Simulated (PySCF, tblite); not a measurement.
**Ge₂H₅F₂+, a cluster model of a defect (Ge site with back bonds F, [H], [H]): infrared bands, NMR shifts, spin-spin couplings and electronic excitations**

Wanted: the infrared bands, NMR shifts, spin-spin couplings and electronic excitations for `[H][Ge]([H])([F])[H][Ge]([H])([H])[F]`. It is drawn as: bond-centre hydrogen.

Computed with tblite 0.8.0 and PySCF 2.14.0; each step states its level. No surroundings beyond the atoms listed, unless a continuum is named. Atoms count from 0, parts from 1.

## Step 1: The system as given

9 atoms, charge 1, multiplicity 1; geometry: distance geometry start.

## Step 2: Geometry optimisation with GFN2-xTB

The job: settings as JSON, then the geometry in Å.

```
{"job": {"kind": "relax", "xc": "GFN2-xTB", "basis": "xTB"}, "charge": 1, "multiplicity": 1}
Ge    -0.160158    -0.159565     0.531948
F      1.018999    -1.404845     0.892168
H     -0.697399     0.403126     1.832225
H     -1.292932    -0.759736    -0.255457
H      0.461708     0.931488    -0.272432
Ge     0.912090     2.002710    -1.238480
F      0.068658     3.523676    -0.848979
H      0.591069     1.593959    -2.637960
H      2.411940     2.236641    -1.088256
```

Method: GFN2-xTB geometry optimisation, gas phase.

Command:

```console
$ OMP_NUM_THREADS=1 python cluster_run.py task.json out
```

One launch serves the whole session: the jobs run in the order shown.

Standard output:

```text
step      E/eV     max force
  0    -419.92820    2.915
  1    -420.16023    1.963
  2    -420.46374    0.800
  3    -420.54157    0.712
  4    -420.62268    0.527
  5    -420.65257    0.426
  6    -420.67055    0.342
  7    -420.68834    0.340
  8    -420.69734    0.341
  9    -420.70624    0.247
 10    -420.71744    0.286
 11    -420.72553    0.273
 12    -420.72914    0.132
 13    -420.73015    0.068
 14    -420.73067    0.073
 15    -420.73167    0.135
 16    -420.73339    0.208
 17    -420.73588    0.231
 18    -420.73793    0.155
 19    -420.73874    0.048
 20    -420.73886    0.019
 21    -420.73889    0.017
 22    -420.73895    0.018
 23    -420.73906    0.026
 24    -420.73926    0.037
 25    -420.73951    0.041
 26    -420.73970    0.052
 27    -420.73983    0.053
 28    -420.73998    0.050
 29    -420.74030    0.042
 30    -420.74092    0.064
 31    -420.74184    0.072
 32    -420.74261    0.066
 33    -420.74294    0.046
 34    -420.74310    0.041
 35    -420.74333    0.047
 36    -420.74371    0.063
 37    -420.74425    0.072
 38    -420.74487    0.065
 39    -420.74548    0.070
 40    -420.74607    0.067
 41    -420.74661    0.053
 42    -420.74712    0.058
 43    -420.74775    0.083
 44    -420.74876    0.118
 45    -420.75015    0.141
 46    -420.74930    0.201
 47    -420.75245    0.070
 48    -420.75307    0.049
 49    -420.75371    0.047
 50    -420.75393    0.042
 51    -420.75448    0.041
 52    -420.75477    0.052
 53    -420.75506    0.046
 54    -420.75531    0.033
 55    -420.75530    0.027
 56    -420.75543    0.017
 57    -420.75545    0.015
 58    -420.75549    0.013
 59    -420.75552    0.014
 60    -420.75563    0.025
 61    -420.75571    0.020
 62    -420.75575    0.014
 63    -420.75577    0.013
 64    -420.75579    0.013
 65    -420.75582    0.021
 66    -420.75592    0.038
 67    -420.75616    0.064
 68    -420.75673    0.107
 69    -420.75742    0.133
 70    -420.75846    0.144
 71    -420.75973    0.090
 72    -420.76008    0.139
 73    -420.76147    0.120
 74    -420.76243    0.102
 75    -420.76446    0.107
 76    -420.76694    0.124
 77    -420.76905    0.141
 78    -420.77113    0.118
 79    -420.76897    0.273
 80    -420.77342    0.105
 81    -420.77414    0.076
 82    -420.77514    0.087
 83    -420.77595    0.099
 84    -420.77716    0.148
 85    -420.77865    0.141
 86    -420.78065    0.106
 87    -420.77952    0.301
 88    -420.78438    0.100
 89    -420.78672    0.087
 90    -420.78879    0.193
 91    -420.79100    0.041
 92    -420.79204    0.051
 93    -420.79254    0.071
 94    -420.79298    0.065
 95    -420.79386    0.062
 96    -420.79509    0.057
 97    -420.79589    0.038
 98    -420.79618    0.043
 99    -420.79644    0.044
100    -420.79661    0.028
101    -420.79674    0.023
102    -420.79681    0.019
103    -420.79685    0.018
104    -420.79688    0.014
105    -420.79692    0.014
106    -420.79695    0.016
107    -420.79701    0.019
108    -420.79706    0.018
109    -420.79711    0.016
110    -420.79716    0.015
111    -420.79723    0.018
112    -420.79730    0.022
113    -420.79738    0.024
114    -420.79749    0.032
115    -420.79767    0.040
116    -420.79799    0.041
117    -420.79843    0.039
118    -420.79881    0.042
119    -420.79914    0.047
120    -420.79941    0.049
121    -420.79968    0.042
122    -420.79998    0.038
123    -420.80020    0.027
124    -420.80033    0.026
125    -420.80040    0.023
126    -420.80047    0.030
127    -420.80056    0.024
128    -420.80066    0.017
129    -420.80069    0.014
130    -420.80074    0.015
131    -420.80077    0.013
132    -420.80078    0.007
```

Step by step:

```tsv
step	energy from step 0 (eV)	largest force (eV/Å)
0	0.0000	2.9155
5	-0.7244	0.4262
10	-0.7892	0.2857
15	-0.8035	0.1347
20	-0.8107	0.0191
25	-0.8113	0.0408
30	-0.8127	0.0645
35	-0.8151	0.0474
40	-0.8179	0.0676
45	-0.8220	0.1414
50	-0.8257	0.0422
55	-0.8271	0.0266
60	-0.8274	0.0249
65	-0.8276	0.0208
70	-0.8303	0.1440
75	-0.8363	0.1067
80	-0.8452	0.1050
85	-0.8505	0.1417
90	-0.8606	0.1935
95	-0.8657	0.0615
100	-0.8684	0.0281
105	-0.8687	0.0139
110	-0.8690	0.0155
115	-0.8695	0.0399
120	-0.8712	0.0488
125	-0.8722	0.0239
130	-0.8725	0.0155
132	-0.8726	0.0076
```

Distances of close pairs at the start and the end, largest changes first:

```tsv
bond	before (Å)	after (Å)	change (Å)
Ge0–H4	1.491	1.813	+0.322
H4–Ge5	1.511	1.812	+0.301
Ge5–F6	1.782	1.719	-0.064
Ge0–F1	1.752	1.719	-0.034
Ge5–H8	1.525	1.506	-0.019
Ge5–H7	1.493	1.509	+0.016
Ge0–H2	1.515	1.506	-0.009
Ge0–H3	1.504	1.509	+0.005
```

## Step 3: Infrared spectrum: GFN2-xTB

The job: settings as JSON, then the geometry in Å.

```
{"job": {"kind": "ir", "xc": "GFN2-xTB", "basis": "xTB"}, "charge": 1, "multiplicity": 1}
Ge    -0.872373    -1.077859     0.887995
F      0.780719    -1.182393     1.345980
H     -1.482301     0.045244     1.684746
H     -1.330768    -2.487637     0.604885
H     -0.423621    -0.329563    -0.701750
Ge     0.760365     0.990784    -1.072977
F      0.188819     1.927747     0.249531
H      0.277533     1.677815    -2.327134
H      2.101627     0.435862    -0.671276
```

With the program's defaults for keys left out, this is: GFN2-xTB harmonic vibrations, gas phase.

Standard output:

```text
mode    cm-1     km/mol
  1      37.1      4.91
  2      41.3      2.71
  3      71.9      5.57
  4     143.1      6.31
  5     299.8      0.01
  6     350.4      1.35
  7     403.9   1147.80
  8     483.1     25.80
  9     487.1     53.00
 10     518.3    119.18
 11     530.1    260.15
 12     587.3      5.86
 13     622.5    110.87
 14     635.6      3.66
 15     749.4    110.97
 16     830.3    108.33
 17     894.1   1140.74
 18    1872.8     12.12
 19    1873.4     19.52
 20    1965.2    203.44
 21    1966.1    138.15
```

The strongest bands and the atoms that carry them:

```tsv
cm⁻¹	km/mol	atoms
404	1147.8	H4 19 %, H7 17 %, H3 17 %, H2 14 %
518	119.2	F6 37 %, F1 37 %, Ge5 11 %, Ge0 11 %
530	260.1	F1 36 %, F6 36 %
894	1140.7	H4 77 %
1965	203.4	H8 41 %, H7 27 %, H2 18 %, H3 12 %
1966	138.2	H2 41 %, H3 27 %, H8 18 %, H7 12 %
```

## Step 4: Geometry optimisation at PBE0-D3(BJ)/def2-SVP

Same as in step 3 but for these lines:

```diff
@@ -1,2 +1,2 @@
-{"job": {"kind": "ir", "xc": "GFN2-xTB", "basis": "xTB"}, "charge": 1, "multiplicity": 1}
+{"job": {"xc": "PBE0", "basis": "def2-SVP", "d3": "d3bj", "grid": 1, "kind": "geom"}, "charge": 1, "multiplicity": 1}
 Ge    -0.872373    -1.077859     0.887995
```

Standard output:

```text
step   0  E = -4355.03220162  max force = 0.018109
step   1  E = -4355.03908867  max force = 0.008064
step   2  E = -4355.02891120  max force = 0.030357
step   3  E = -4355.03724798  max force = 0.018027
step   4  E = -4355.03925031  max force = 0.008036
step   5  E = -4355.03998147  max force = 0.004318
step   6  E = -4355.04038577  max force = 0.000895
step   7  E = -4355.04052517  max force = 0.000871
step   8  E = -4355.04065896  max force = 0.000593
step   9  E = -4355.04068469  max force = 0.000679
step  10  E = -4355.04069865  max force = 0.000303
optimisation converged
```

Run time: 98 s. Hardware: 1 thread of Intel Xeon Platinum 8375C at 2.90GHz, shared host; peak memory 0.51 GiB.

The steps of the relaxation: (the energy doesn't fall at every step)

```tsv
step	energy from step 0 (eV)	largest force component (eV/Å)
0	0.0000	0.9312
1	-0.1874	0.4147
2	0.0895	1.5610
3	-0.1373	0.9270
4	-0.1918	0.4132
5	-0.2117	0.2220
6	-0.2227	0.0460
7	-0.2265	0.0448
8	-0.2301	0.0305
9	-0.2308	0.0349
10	-0.2312	0.0156
```

Close pairs (by a distance rule), those that changed most:

```tsv
bond	before (Å)	after (Å)	change (Å)
Ge0–H4	1.813	1.716	-0.097
H4–Ge5	1.812	1.717	-0.095
Ge0–H2	1.506	1.519	+0.013
Ge5–H8	1.506	1.519	+0.013
Ge5–H7	1.509	1.522	+0.013
Ge0–H3	1.509	1.522	+0.013
Ge5–F6	1.719	1.716	-0.003
Ge0–F1	1.719	1.716	-0.003
```

The end geometry stands in the next job.

```tsv
at the end point	value
point group (found at 0.08 Å tolerance)	C2
rotational constants (GHz, main isotopes)	5.133, 1.037, 1.024
```

## Step 5: Nuclear shieldings: PBE0/pcSseg-1

The job: settings as JSON, then the geometry in Å.

```
{"job": {"kind": "nmr", "xc": "PBE0", "basis": "pcSseg-1"}, "charge": 1, "multiplicity": 1}
Ge    -0.778897    -1.037165     0.891194
F      0.819010    -1.092251     1.513464
H     -1.620700     0.014093     1.594691
H     -1.225554    -2.396815     0.373548
H     -0.385328    -0.291214    -0.603615
Ge     0.707954     0.976226    -0.985986
F      0.340485     1.967255     0.365428
H      0.045938     1.491591    -2.256036
H      2.072462     0.320676    -0.855000
```

With the program's defaults for keys left out, this is: GIAO PBE0/pcSseg-1 NMR shielding, non-relativistic, gas phase.

Standard output:

```text
coarse grid: 37792 points
cycle   1  E = -4355.0346638968  dE = -9.191e-01  |g| = 1.501e+00  |ddm| = 2.839e+00
cycle   2  E = -4354.5280632943  dE =  5.066e-01  |g| = 2.323e+00  |ddm| = 2.233e+00
cycle   3  E = -4355.2350888363  dE = -7.070e-01  |g| = 4.375e-01  |ddm| = 1.580e+00
cycle   4  E = -4355.2619543592  dE = -2.687e-02  |g| = 8.483e-02  |ddm| = 2.656e-01
cycle   5  E = -4355.2625638477  dE = -6.095e-04  |g| = 5.568e-03  |ddm| = 3.738e-02
cycle   6  E = -4355.2625683782  dE = -4.530e-06  |g| = 1.531e-03  |ddm| = 5.867e-03
final grid: 76144 points
cycle   7  E = -4355.2626185838  dE = -1.556e-07  |g| = 1.906e-03  |ddm| = 3.275e-03
cycle   8  E = -4355.2626180140  dE =  5.698e-07  |g| = 2.916e-03  |ddm| = 2.975e-03
cycle   9  E = -4355.2626191122  dE = -1.098e-06  |g| = 2.548e-04  |ddm| = 1.625e-03
cycle  10  E = -4355.2626191242  dE = -1.190e-08  |g| = 7.004e-05  |ddm| = 2.427e-04
cycle  11  E = -4355.2626191247  dE = -5.384e-10  |g| = 2.689e-06  |ddm| = 3.173e-05
converged SCF energy = -4355.2626191247

GIAO shielding tensors (ppm)
atom      isotropic    diamagn.    paramagn.     s11        s22        s33       span
  0 Ge    1250.014    2756.336   -1506.322   1103.189   1225.312   1421.541    318.352
  1 F      351.289     476.197    -124.908    266.293    338.703    448.870    182.576
  2 H       24.293      26.117      -1.823     18.228     20.035     34.617     16.389
  3 H       24.165      25.368      -1.203     18.382     18.608     35.506     17.124
  4 H       27.388      34.733      -7.345     19.409     26.228     36.528     17.119
  5 Ge    1249.342    2756.327   -1506.985   1101.970   1224.748   1421.308    319.338
  6 F      350.996     476.183    -125.187    265.560    338.733    448.695    183.135
  7 H       24.168      25.377      -1.209     18.386     18.612     35.506     17.120
  8 H       24.296      26.125      -1.829     18.229     20.039     34.620     16.390
```

It took 24 s on 1 thread of Intel Xeon Platinum 8375C at 2.90GHz, shared host; peak memory 0.83 GiB.

Shifts follow as δ = σ(reference) − σ, with reference shieldings (ppm) from runs at the same level and on the same kind of geometry: ¹H TMS 31.27, ¹⁹F CFCl3 177.2, ⁷³Ge GeMe4 1330. The references are single molecules in the gas phase, so shifts against H2O, NH3, PH3, H3PO4 or CFCl3 are not on the usual liquid scales and can be off by tens of ppm. Atoms listed in one row are averaged.

```tsv
atoms	environment	σ (ppm)	δ (ppm)
H3, H7	hydrogen on a germanium bonded to F	24.17	7.10
H2, H8	hydrogen on a germanium bonded to F	24.29	6.97
H4	bridging hydrogen	27.39	3.88
Ge0, Ge5	germanium bonded to F, 3 H	1250	81
F1, F6	fluorine bonded to Ge	351.1	-173.9
```

Charges from the same density, by scheme (e):

```tsv
atoms	Mulliken	IAO	Hirshfeld	ESP fit
Ge0, Ge5	0.69	1.06	0.64	0.89
F1, F6	-0.44	-0.48	-0.18	-0.30
```

Mayer bond orders: Ge0–F1 0.87, Ge5–F6 0.87.

## Step 6: Spin-spin couplings: B3LYP/pcSseg-1+pcJ-1

Same as in step 5 but for these lines:

```diff
@@ -1,2 +1,2 @@
-{"job": {"kind": "nmr", "xc": "PBE0", "basis": "pcSseg-1"}, "charge": 1, "multiplicity": 1}
+{"job": {"kind": "j", "xc": "B3LYP", "basis": "pcJ-1"}, "charge": 1, "multiplicity": 1}
 Ge    -0.778897    -1.037165     0.891194
```

With the program's defaults for keys left out, this is: B3LYP/pcJ-1 Ge:pcSseg-1 indirect spin-spin coupling, non-relativistic, gas phase.

Standard output:

```text
coarse grid: 37792 points
cycle   1  E = -4355.8583975162  dE = -8.889e-01  |g| = 1.606e+00  |ddm| = 2.698e+00
cycle   2  E = -4355.0563467090  dE =  8.021e-01  |g| = 2.763e+00  |ddm| = 2.535e+00
cycle   3  E = -4356.0673154559  dE = -1.011e+00  |g| = 5.640e-01  |ddm| = 1.899e+00
cycle   4  E = -4356.1109079709  dE = -4.359e-02  |g| = 1.009e-01  |ddm| = 3.347e-01
cycle   5  E = -4356.1117282760  dE = -8.203e-04  |g| = 1.249e-02  |ddm| = 4.583e-02
cycle   6  E = -4356.1117561192  dE = -2.784e-05  |g| = 1.914e-03  |ddm| = 1.060e-02
cycle   7  E = -4356.1117571169  dE = -9.976e-07  |g| = 5.364e-04  |ddm| = 2.619e-03
final grid: 76144 points
cycle   8  E = -4356.1118203402  dE = -1.918e-08  |g| = 9.368e-04  |ddm| = 1.137e-03
cycle   9  E = -4356.1118200738  dE =  2.664e-07  |g| = 1.668e-03  |ddm| = 1.411e-03
cycle  10  E = -4356.1118204694  dE = -3.956e-07  |g| = 9.993e-05  |ddm| = 8.778e-04
cycle  11  E = -4356.1118204707  dE = -1.285e-09  |g| = 1.312e-05  |ddm| = 7.103e-05
cycle  12  E = -4356.1118204707  dE = -4.638e-11  |g| = 2.206e-06  |ddm| = 1.290e-05
converged SCF energy = -4356.1118204707

Indirect spin-spin couplings (Hz)
  i      j    bonds     total        FC       PSO       DSO        SD
  1 F    2 H    2     26.058    31.144    -0.279    -3.394    -1.413
  1 F    3 H    2     25.967    31.067    -0.251    -3.475    -1.374
  1 F    4 H    2     27.660    24.052     3.104     0.190     0.313
  1 F    6 F    4      7.501    -0.436     5.922     0.747     1.269
  1 F    7 H    4      8.767    10.365     0.976    -2.557    -0.018
  1 F    8 H    4      6.288     4.746    -0.348     1.962    -0.072
  2 H    3 H    2     93.982    99.409     1.851    -7.346     0.067
  2 H    4 H    2      9.172    10.050     0.119    -0.994    -0.003
  2 H    6 F    4      6.152     4.604    -0.346     1.967    -0.073
  2 H    7 H    4      0.861     1.672     0.402    -1.209    -0.004
  3 H    4 H    2      2.930     3.335    -0.075    -0.316    -0.014
  3 H    6 F    4      8.758    10.354     0.976    -2.556    -0.017
  3 H    7 H    4      3.810     4.754     0.407    -1.348    -0.004
  3 H    8 H    4      0.825     1.630     0.399    -1.201    -0.004
  4 H    6 F    2     27.861    24.253     3.082     0.206     0.319
  4 H    7 H    2      2.951     3.349    -0.077    -0.307    -0.013
  4 H    8 H    2      9.376    10.287     0.131    -1.038    -0.003
  6 F    7 H    2     26.012    31.117    -0.253    -3.479    -1.374
  6 F    8 H    2     25.693    30.800    -0.267    -3.423    -1.417
  7 H    8 H    2     93.825    99.215     1.840    -7.298     0.067
```

Wall time 64 s (1 thread of Intel Xeon Platinum 8375C at 2.90GHz, shared host); peak memory 0.87 GiB.

Couplings of 1 Hz or more, nine at most for each number of bonds, with means over like pairs (isotopes 19F, 1H):

```tsv
pair	bonds	J (Hz)	Fermi contact (Hz)
H2–H3	2	93.9	99.3
F1–H4	2	27.8	24.2
F1–H3	2	26.0	31.1
F1–H2	2	25.9	31.0
H2–H4	2	9.3	10.2
H3–H4	2	2.9	3.3
F1–H7	4	8.8	10.4
F1–F6	4	7.5	-0.4
F1–H8	4	6.2	4.7
H3–H7	4	3.8	4.8
```

The response was solved for the nuclei of F, H alone, so couplings that need other nuclei can be missing.

Quadrupole couplings from the field gradients of the same density:

```tsv
atom	isotope	eQq/h (MHz)	η
Ge0	73Ge	141.8	0.85
Ge5	73Ge	141.5	0.86
```

## Step 7: TDDFT and polarisability: PBE0/def2-SVPD

Same as in step 6 but for these lines:

```diff
@@ -1,2 +1,2 @@
-{"job": {"kind": "j", "xc": "B3LYP", "basis": "pcJ-1"}, "charge": 1, "multiplicity": 1}
+{"job": {"kind": "uv", "xc": "PBE0", "basis": "def2-SVPD", "nstates": 6, "ntriplets": 2, "ip": true}, "charge": 1, "multiplicity": 1}
 Ge    -0.778897    -1.037165     0.891194
```

With the program's defaults for keys left out, this is: TDDFT PBE0/def2-SVPD, vertical, gas phase, core orbitals frozen in the response.

Standard output:

```text
coarse grid: 37792 points
cycle   1  E = -4354.8966563428  dE = -8.195e-01  |g| = 9.556e-01  |ddm| = 3.345e+00
cycle   2  E = -4354.5260576806  dE =  3.706e-01  |g| = 1.797e+00  |ddm| = 2.523e+00
cycle   3  E = -4355.0490261229  dE = -5.230e-01  |g| = 2.085e-01  |ddm| = 1.571e+00
cycle   4  E = -4355.0550009635  dE = -5.975e-03  |g| = 4.227e-02  |ddm| = 2.548e-01
cycle   5  E = -4355.0552138081  dE = -2.128e-04  |g| = 5.003e-03  |ddm| = 3.223e-02
cycle   6  E = -4355.0552205307  dE = -6.723e-06  |g| = 5.484e-04  |ddm| = 9.913e-03
final grid: 76144 points
cycle   7  E = -4355.0552489287  dE = -1.115e-07  |g| = 4.674e-04  |ddm| = 2.849e-03
cycle   8  E = -4355.0552489185  dE =  1.021e-08  |g| = 5.462e-04  |ddm| = 9.023e-04
cycle   9  E = -4355.0552489650  dE = -4.659e-08  |g| = 1.278e-04  |ddm| = 5.179e-04
cycle  10  E = -4355.0552489678  dE = -2.796e-09  |g| = 1.101e-05  |ddm| = 1.147e-04
cycle  11  E = -4355.0552489678  dE = -3.638e-12  |g| = 3.624e-06  |ddm| = 1.508e-05
converged SCF energy = -4355.0552489678

Static polarisability (au): isotropic 57.112, principal 48.986 50.283 72.067

Singlet excitations
state   eV       nm        f      main configurations
  1   6.4191    193.1   0.00874   H-1->L 0.70, H->L 0.27
  2   6.4250    193.0   0.01790   H->L 0.64, H-1->L 0.28
  3   7.1184    174.2   0.38578   H-2->L 0.88
  4   7.8368    158.2   0.00419   H-3->L 0.97
  5   8.2072    151.1   0.00598   H->L+1 0.62, H-1->L+2 0.16, H-5->L 0.15
  6   8.2302    150.6   0.01405   H-1->L+1 0.57, H-4->L 0.18, H->L+2 0.12

Triplet excitations (Tamm-Dancoff, eV): 5.7844 5.9836
Vertical ionisation energy (delta-SCF) = 17.5632 eV
Vertical electron affinity (delta-SCF) = 5.9108 eV
```

It took 2.4 min on 1 thread of Intel Xeon Platinum 8375C at 2.90GHz, shared host; peak memory 0.81 GiB.

The orbitals next to the gap, with their largest atomic shares:

```tsv
orbital	eV	atoms
HOMO−3	-16.91	F6 46 %, F1 45 %
HOMO−2	-15.81	F6 19 %, F1 19 %, H4 16 %
HOMO−1	-15.55	F1 20 %, Ge0 18 %, F6 15 %
HOMO	-15.52	Ge5 18 %, F6 18 %, H7 14 %
LUMO	-7.80	Ge0 29 %, Ge5 29 %, H4 14 %
LUMO+1	-5.75	Ge5 24 %, Ge0 24 %, H4 10 %
LUMO+2	-5.50	Ge0 22 %, Ge5 22 %, H3 10 %
```

With each of the 6 states as a Gaussian band of 0.4 eV half-width at 1/e, the curve within the window shown has maxima at 174 nm (ε 16,000), 152 nm (ε 890) L/(mol cm). Beyond the last state computed it falls off for lack of states. The curve at chosen wavelengths:

nm, ε (L/mol/cm) and a bar:
```
      145        459 #
      148        756 #
      150        873 #
      153        880 #
      156        889 #
      158       1138 ##
      161       2390 ####
      164       5180 ##########
      166       7837 ###############
      169      12121 #######################
      172      15114 #############################
      174      15678 ##############################
      177      14260 ###########################
      180      11080 #####################
      183       7595 ##############
      185       5634 ###########
      188       3519 #######
      191       2276 ####
      193       1772 ###
      196       1277 ##
      199        933 ##
      201        743 #
      204        505 #
      207        320 
      209        227 
      212        128
```

Ground-state properties from the same run:

```tsv
property	computed
polarisability (Å³)	8.46
HOMO–LUMO gap (eV)	7.72
−ε(HOMO) (eV)	15.52
```

(Part 1 of 2 ends here.)
